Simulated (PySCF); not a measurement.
# C₃H₆Si (triplet): a look at the electrons, part 2 of 3

Aim: take C₃H₆Si (triplet) and analyse its density (charges, bond critical points, surface potential), see where an electron leaves and enters and measure its response to a uniform field.

PySCF 2.14.0; Gaussian basis, gas phase. The steps go on from the part before.

### Step 4. Removing and adding an electron (HF/aug-cc-pvdz)

Input file input.py:

```python
import numpy as np
from pyscf import gto, scf, dft
from pyscf.scf import atom_ks, atom_hf
from scipy.linalg import block_diag

def solve(mol, dm0=None, hcore=None):
    mf = scf.UHF(mol) if mol.spin else scf.RHF(mol)
    mf = mf.density_fit(auxbasis='def2-universal-jkfit')
    mf.conv_tol, mf.max_cycle = 1e-8, 80
    if hcore is not None:
        mf.get_hcore = lambda *args: hcore
    mf.kernel(dm0)
    if not mf.converged:
        mf = mf.newton().run(mf.mo_coeff, mf.mo_occ, max_cycle=30)
    assert mf.converged, 'SCF not converged'
    return mf

mol = gto.M(atom='''
C      2.18160    -0.57826     0.00027
C      1.40512     0.55501     0.00015
C      0.05503     0.59657    -0.00236
Si    -1.61090    -0.13735    -0.00013
H      1.72777    -1.55303    -0.00331
H      3.25499    -0.52010     0.00390
H      1.92946     1.51127     0.00210
H     -1.59441    -1.60976    -0.00085
H     -2.30486     0.32613     1.20972
H     -2.31089     0.32845    -1.19822
''', basis='aug-cc-pvdz', charge=0, spin=2, verbose=4)
mf = solve(mol)
out = dict(e0=mf.e_tot, dm0=mf.make_rdm1(), c=mf.mo_coeff, occ=mf.mo_occ, eps=mf.mo_energy)
for name, dq, spin in [('cation', 1, 1), ('anion', -1, 1)]:
    ion = mol.copy().set(charge=mol.charge + dq, spin=spin).build()
    mi = solve(ion)
    if spin and dq > 0 and mol.nao < 130:
        c, _, stable, _ = mi.stability(return_status=True)
        if not stable:
            mi = solve(ion, mi.make_rdm1(c, mi.mo_occ))
    print(name, 'vertical energy change / eV', (mi.e_tot - mf.e_tot) * 27.211386)
    out.update({'e_' + name: mi.e_tot, 'dm_' + name: mi.make_rdm1(), 's2_' + name: mi.spin_square()[0], 'eps_' + name: mi.mo_energy, 'occ_' + name: mi.mo_occ})
# spherically averaged free atoms, for the promolecule
atm = scf.atom_hf.get_atm_nrhf(mol)
pro = block_diag(*[(atm[a[0]][2] * atm[a[0]][3]) @ atm[a[0]][2].T for a in mol._atom])
np.savez('result.npz', pro=pro, **out)
```

Launch:

```sh
> OMP_NUM_THREADS=1 python input.py
```

The program printed:

```text
[ENV] PYSCF_TMPDIR <dir>
[ENV] PYSCF_MAX_MEMORY 1375
[INPUT] verbose = 4
[INPUT] num. atoms = 10
[INPUT] num. electrons = 38
[INPUT] charge = 0
[INPUT] spin (= nelec alpha-beta = 2S) = 2
[INPUT] symmetry False subgroup None
[INPUT] Mole.unit = angstrom
[INPUT] Symbol           X                Y                Z      unit          X                Y                Z       unit  Magmom
[INPUT]  1 C      2.181600000000  -0.578260000000   0.000270000000 AA    4.122626513351  -1.092753028791   0.000510226054 Bohr   0.0
[INPUT]  2 C      1.405120000000   0.555010000000   0.000150000000 AA    2.655291972149   1.048816896395   0.000283458919 Bohr   0.0
[INPUT]  3 C      0.055030000000   0.596570000000  -0.002360000000 AA    0.103991628635   1.127353914132  -0.004459753654 Bohr   0.0
[INPUT]  4 Si    -1.610900000000  -0.137350000000  -0.000130000000 AA   -3.044159814062  -0.259553883209  -0.000245664396 Bohr   0.0
[INPUT]  5 H      1.727770000000  -1.553030000000  -0.003310000000 AA    3.265012106240  -2.934801363233  -0.006254993472 Bohr   0.0
[INPUT]  6 H      3.254990000000  -0.520100000000   0.003900000000 AA    6.151039638198  -0.982846557386   0.007369931886 Bohr   0.0
[INPUT]  7 H      1.929460000000   1.511270000000   0.002100000000 AA    3.646150968303   2.855886400271   0.003968424862 Bohr   0.0
[INPUT]  8 H     -1.594410000000  -1.609760000000  -0.000850000000 AA   -3.012998230268  -3.042005526280  -0.001606267206 Bohr   0.0
[INPUT]  9 H     -2.304860000000   0.326130000000   1.209720000000 AA   -4.355554155465   0.616296381004   2.286039487409 Bohr   0.0
[INPUT] 10 H     -2.310890000000   0.328450000000  -1.198220000000 AA   -4.366949203996   0.620680545613  -2.264307636976 Bohr   0.0

nuclear repulsion = 134.285243898748
number of shells = 62
number of NR pGTOs = 221
number of NR cGTOs = 150
basis = aug-cc-pvdz
ecp = {}

******** <class 'pyscf.df.df_jk.DFUHF'> ********
method = DFUHF
initial guess = minao
damping factor = 0
level_shift factor = 0
DIIS = <class 'pyscf.scf.diis.CDIIS'>
diis_start_cycle = 1
diis_space = 8
diis_damp = 0
SCF conv_tol = 1e-08
SCF conv_tol_grad = None
SCF max_cycles = 80
direct_scf = False
number electrons alpha = 20  beta = 18
Set gradient conv threshold to 0.0001
******** <class 'pyscf.df.df.DF'> ********
auxbasis = def2-universal-jkfit
init E= -406.295595588344
[... the frontier-level lines of each cycle are left out ...]


cycle= 1 E= -405.851079786145  delta_E= 0.445  |g|= 0.259  |ddm|= 3.19
cycle= 2 E= -405.925803655163  delta_E= -0.0747  |g|= 0.102  |ddm|= 0.767
cycle= 3 E= -405.941431644721  delta_E= -0.0156  |g|= 0.05  |ddm|= 0.505
cycle= 4 E= -405.946197608254  delta_E= -0.00477  |g|= 0.0289  |ddm|= 0.222
cycle= 5 E= -405.948560076981  delta_E= -0.00236  |g|= 0.0136  |ddm|= 0.181
cycle= 6 E= -405.949138643135  delta_E= -0.000579  |g|= 0.00503  |ddm|= 0.105
cycle= 7 E= -405.949197860371  delta_E= -5.92e-05  |g|= 0.00202  |ddm|= 0.0327
cycle= 8 E= -405.949206822423  delta_E= -8.96e-06  |g|= 0.000849  |ddm|= 0.0126
cycle= 9 E= -405.949208543952  delta_E= -1.72e-06  |g|= 0.000315  |ddm|= 0.0053
cycle= 10 E= -405.949208802982  delta_E= -2.59e-07  |g|= 0.000127  |ddm|= 0.00218
cycle= 11 E= -405.949208838294  delta_E= -3.53e-08  |g|= 5.74e-05  |ddm|= 0.000657
cycle= 12 E= -405.949208848471  delta_E= -1.02e-08  |g|= 2.2e-05  |ddm|= 0.000355
cycle= 13 E= -405.949208850018  delta_E= -1.55e-09  |g|= 8.33e-06  |ddm|= 0.000133
Extra cycle  E= -405.949208850152  delta_E= -1.34e-10  |g|= 5.43e-06  |ddm|= 2.64e-05
converged SCF energy = -405.949208850152  <S^2> = 2.2209902  2S+1 = 3.1438767

******** <class 'pyscf.df.df_jk.DFUHF'> ********
method = DFUHF
initial guess = minao
damping factor = 0
level_shift factor = 0
DIIS = <class 'pyscf.scf.diis.CDIIS'>
diis_start_cycle = 1
diis_space = 8
diis_damp = 0
SCF conv_tol = 1e-08
SCF conv_tol_grad = None
SCF max_cycles = 80
direct_scf = False
number electrons alpha = 19  beta = 18
Set gradient conv threshold to 0.0001
******** <class 'pyscf.df.df.DF'> ********
auxbasis = def2-universal-jkfit
init E= -406.295595588344


cycle= 1 E= -405.523147868259  delta_E= 0.772  |g|= 0.373  |ddm|= 3.16
cycle= 2 E= -405.642039326818  delta_E= -0.119  |g|= 0.134  |ddm|= 1.21
cycle= 3 E= -405.656383286196  delta_E= -0.0143  |g|= 0.0444  |ddm|= 0.544
cycle= 4 E= -405.659362641949  delta_E= -0.00298  |g|= 0.017  |ddm|= 0.357
cycle= 5 E= -405.659823083123  delta_E= -0.00046  |g|= 0.00992  |ddm|= 0.0914
cycle= 6 E= -405.660135033567  delta_E= -0.000312  |g|= 0.00745  |ddm|= 0.0604
...
ah_level_shift = 0
ah_conv_tol = 1e-12
ah_lindep = 1e-14
ah_start_cycle = 1
ah_max_cycle = 40
ah_grad_trust_region = 2.5
kf_interval = 4
kf_trust_region = 5
canonicalization = True
Set conv_tol_grad to 0.0001
Initial guess E= -405.657266472805  |g|= 0.0149858
macro= 0  E= -405.659446785901  delta_E= -0.00218031  |g|= 0.0149858  2 KF 7 JK
macro= 1  E= -405.661837498968  delta_E= -0.00239071  |g|= 0.0131154  2 KF 7 JK
macro= 2  E= -405.663797526374  delta_E= -0.00196003  |g|= 0.000304747  3 KF 13 JK
macro= 3  E= -405.663797526372  delta_E= 1.47793e-12  |g|= 2.19043e-05  1 KF 2 JK
Canonicalize SCF orbitals
macro X = 4  E=-405.663797526372  |g|= 2.19043e-05  total 9 KF 34 JK
converged SCF energy = -405.663797526372  <S^2> = 1.0600144  2S+1 = 2.2891172
cation vertical energy change / eV 7.766437700150396

******** <class 'pyscf.df.df_jk.DFUHF'> ********
method = DFUHF
initial guess = minao
damping factor = 0
level_shift factor = 0
DIIS = <class 'pyscf.scf.diis.CDIIS'>
diis_start_cycle = 1
diis_space = 8
diis_damp = 0
SCF conv_tol = 1e-08
SCF conv_tol_grad = None
SCF max_cycles = 80
direct_scf = False
number electrons alpha = 20  beta = 19
Set gradient conv threshold to 0.0001
******** <class 'pyscf.df.df.DF'> ********
auxbasis = def2-universal-jkfit
init E= -406.295595588344


cycle= 1 E= -405.815107731892  delta_E= 0.48  |g|= 0.31  |ddm|= 3.28
cycle= 2 E= -405.877129120727  delta_E= -0.062  |g|= 0.188  |ddm|= 1.49
cycle= 3 E= -405.900749340756  delta_E= -0.0236  |g|= 0.0607  |ddm|= 0.529
cycle= 4 E= -405.906110739515  delta_E= -0.00536  |g|= 0.0243  |ddm|= 0.239
cycle= 5 E= -405.907594592467  delta_E= -0.00148  |g|= 0.0155  |ddm|= 0.118
cycle= 6 E= -405.908461880504  delta_E= -0.000867  |g|= 0.00729  |ddm|= 0.133
cycle= 7 E= -405.908698411307  delta_E= -0.000237  |g|= 0.00354  |ddm|= 0.096
cycle= 8 E= -405.908762721368  delta_E= -6.43e-05  |g|= 0.00179  |ddm|= 0.0682
cycle= 9 E= -405.908782460171  delta_E= -1.97e-05  |g|= 0.0011  |ddm|= 0.0472
cycle= 10 E= -405.908789376264  delta_E= -6.92e-06  |g|= 0.000788  |ddm|= 0.0274
cycle= 11 E= -405.908794320901  delta_E= -4.94e-06  |g|= 0.000437  |ddm|= 0.0298
cycle= 12 E= -405.908796078195  delta_E= -1.76e-06  |g|= 0.000176  |ddm|= 0.0237
cycle= 13 E= -405.908796289475  delta_E= -2.11e-07  |g|= 7.93e-05  |ddm|= 0.00892
cycle= 14 E= -405.908796322151  delta_E= -3.27e-08  |g|= 4.59e-05  |ddm|= 0.0029
cycle= 15 E= -405.908796333451  delta_E= -1.13e-08  |g|= 3.25e-05  |ddm|= 0.00107
cycle= 16 E= -405.908796339478  delta_E= -6.03e-09  |g|= 2.61e-05  |ddm|= 0.000292
Extra cycle  E= -405.90879634224  delta_E= -2.76e-09  |g|= 2.42e-05  |ddm|= 0.000133
converged SCF energy = -405.90879634224  <S^2> = 0.91475877  2S+1 = 2.1584798
anion vertical energy change / eV 1.099680352034885
Spherically averaged atomic HF for {'Si', 'C', 'H'}

******** <class 'pyscf.scf.atom_hf.AtomSphAverageRHF'> ********
method = AtomSphAverageRHF
initial guess = minao
damping factor = 0
level_shift factor = 0
DIIS = <class 'pyscf.scf.diis.CDIIS'>
diis_start_cycle = 1
diis_space = 8
diis_damp = 0
SCF conv_tol = 1e-09
SCF conv_tol_grad = None
SCF max_cycles = 50
direct_scf = True
direct_scf_tol = 1e-13
atom = C
Set gradient conv threshold to 3.16228e-05
Initial guess from minao.
init E= -37.2782135561808
cycle= 1 E= -37.3244061140288  delta_E= -0.0462  |g|=    0  |ddm|= 0.487
cycle= 2 E= -37.3359896223202  delta_E= -0.0116  |g|=    0  |ddm|= 0.278
cycle= 3 E= -37.3395484839621  delta_E= -0.00356  |g|=    0  |ddm|= 0.0873
cycle= 4 E= -37.3395562491807  delta_E= -7.77e-06  |g|=    0  |ddm|= 0.00546
cycle= 5 E= -37.3395567113276  delta_E= -4.62e-07  |g|=    0  |ddm|= 0.00123
cycle= 6 E= -37.3395567120876  delta_E= -7.6e-10  |g|=    0  |ddm|= 6.34e-05
Extra cycle  E= -37.3395567120882  delta_E= -5.97e-13  |g|=    0  |ddm|= 2.88e-06
Atomic HF for atom  C  converged. SCF energy = -37.3395567120882

******** <class 'pyscf.scf.atom_hf.AtomSphAverageRHF'> ********
method = AtomSphAverageRHF
initial guess = minao
damping factor = 0
level_shift factor = 0
DIIS = <class 'pyscf.scf.diis.CDIIS'>
diis_start_cycle = 1
diis_space = 8
diis_damp = 0
SCF conv_tol = 1e-09
SCF conv_tol_grad = None
SCF max_cycles = 50
direct_scf = True
direct_scf_tol = 1e-13
atom = Si
Set gradient conv threshold to 3.16228e-05
init E= -288.594927210356
cycle= 1 E= -288.628163143917  delta_E= -0.0332  |g|=    0  |ddm|= 0.393
cycle= 2 E= -288.630327201001  delta_E= -0.00216  |g|=    0  |ddm|= 0.169
cycle= 3 E= -288.63053155089  delta_E= -0.000204  |g|=    0  |ddm|= 0.028
cycle= 4 E= -288.630534574772  delta_E= -3.02e-06  |g|=    0  |ddm|= 0.0079
cycle= 5 E= -288.630534580286  delta_E= -5.51e-09  |g|=    0  |ddm|= 0.000268
cycle= 6 E= -288.630534580344  delta_E= -5.82e-11  |g|=    0  |ddm|= 4.68e-05
Extra cycle  E= -288.630534580346  delta_E= -1.88e-12  |g|=    0  |ddm|= 4.3e-06
Atomic HF for atom  Si  converged. SCF energy = -288.630534580346

******** 1 electron system ********
Atomic HF for atom  H  converged. SCF energy = -0.499334315439585
```

Wall time 55 s (1 thread of Arm Neoverse V2, shared host); peak memory 0.33 GiB.

(Part 2 of 3 ends here.)
